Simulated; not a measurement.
# SrRu4Sb12: the cost of one run

Method: DFT r²SCAN, scalar-relativistic, plane waves, PAW (the target; the first runs use scalar-relativistic PBE).

### 1 The starting structure

The structure is cubic, space group Im-3 (No. 204). Conventional cell: a = 9.355 Å, b = 9.355 Å, c = 9.355 Å, α = 90.00°, β = 90.00°, γ = 90.00°. Sr (site symmetry m-3) has 12 Sb at 3.54 Å and 8 Ru at 4.05 Å as nearest neighbours. Sb (site symmetry m) has 2 Ru at 2.64 Å and 2 Sb at 2.93 to 2.97 Å as nearest neighbours. Ru (site symmetry -3) has 6 Sb at 2.64 Å as nearest neighbours.

Coordinates:

```
CELL_PARAMETERS angstrom
-4.67763 4.67763 4.67763
4.67763 -4.67763 4.67763
4.67763 4.67763 -4.67763
ATOMIC_POSITIONS crystal
Sr 0.00000 0.00000 0.00000
Sb 0.15896 0.34321 0.50217
Sb 0.81575 0.15896 0.65679
Sb 0.65679 0.49783 0.84104
Sb 0.49783 0.84104 0.65679
Sb 0.34321 0.18425 0.84104
Sb 0.50217 0.15896 0.34321
Sb 0.34321 0.50217 0.15896
Sb 0.65679 0.81575 0.15896
Sb 0.18425 0.84104 0.34321
Sb 0.84104 0.65679 0.49783
Sb 0.84104 0.34321 0.18425
Sb 0.15896 0.65679 0.81575
Ru 0.00000 0.00000 0.50000
Ru 0.00000 0.50000 0.00000
Ru 0.50000 0.50000 0.50000
Ru 0.50000 0.00000 0.00000
```

### 2 Relaxing cell and atoms (PBE, 4×4×4 mesh)

The input, input.yaml:

```yaml
crystal:
  lattice:
    - [-4.6776289378, 4.6776289378, 4.6776289378]
    - [4.6776289378, -4.6776289378, 4.6776289378]
    - [4.6776289378, 4.6776289378, -4.6776289378]
  atoms:
    - { symbol: Sr, position: [0.0, 0.0, 0.0] }
    - { symbol: Sb, position: [0.15895863, 0.34320856, 0.50216719] }
    - { symbol: Sb, position: [0.81575007, 0.15895863, 0.65679144] }
    - { symbol: Sb, position: [0.65679144, 0.49783281, 0.84104137] }
    - { symbol: Sb, position: [0.49783281, 0.84104137, 0.65679144] }
    - { symbol: Sb, position: [0.34320856, 0.18424993, 0.84104137] }
    - { symbol: Sb, position: [0.50216719, 0.15895863, 0.34320856] }
    - { symbol: Sb, position: [0.34320856, 0.50216719, 0.15895863] }
    - { symbol: Sb, position: [0.65679144, 0.81575007, 0.15895863] }
    - { symbol: Sb, position: [0.18424993, 0.84104137, 0.34320856] }
    - { symbol: Sb, position: [0.84104137, 0.65679144, 0.49783281] }
    - { symbol: Sb, position: [0.84104137, 0.34320856, 0.18424993] }
    - { symbol: Sb, position: [0.15895863, 0.65679144, 0.81575007] }
    - { symbol: Ru, position: [0.0, 0.0, 0.5] }
    - { symbol: Ru, position: [0.0, 0.5, 0.0] }
    - { symbol: Ru, position: [0.5, 0.5, 0.5] }
    - { symbol: Ru, position: [0.5, 0.0, 0.0] }
basis:
  ecutwfc: 420
  ecutrho_ratio: 4
kpoints:
  mp_grid: { grid: [4, 4, 4] }
hamiltonian:
  xc: pbe
scf:
  occupations: { method: gaussian, width: 0.05 }
output:
  forces: true
  stress: true
  eigenvalues: true
relax:
  f_tol: 0.03
  max_steps: 60
  cell: { stress_tol: 0.3 }
```

Run with:

```bash
$ dft run input.yaml --threads 4 --pin off --max-ram 10240MiB --backend cpu --events-out ev --progress --plain --runs-dir out
```

Q: Estimate wall time and peak memory on 4 threads of Intel Xeon Platinum 8488C (Sapphire Rapids), shared host.

About 39 s, with a peak of 1.8 GiB.
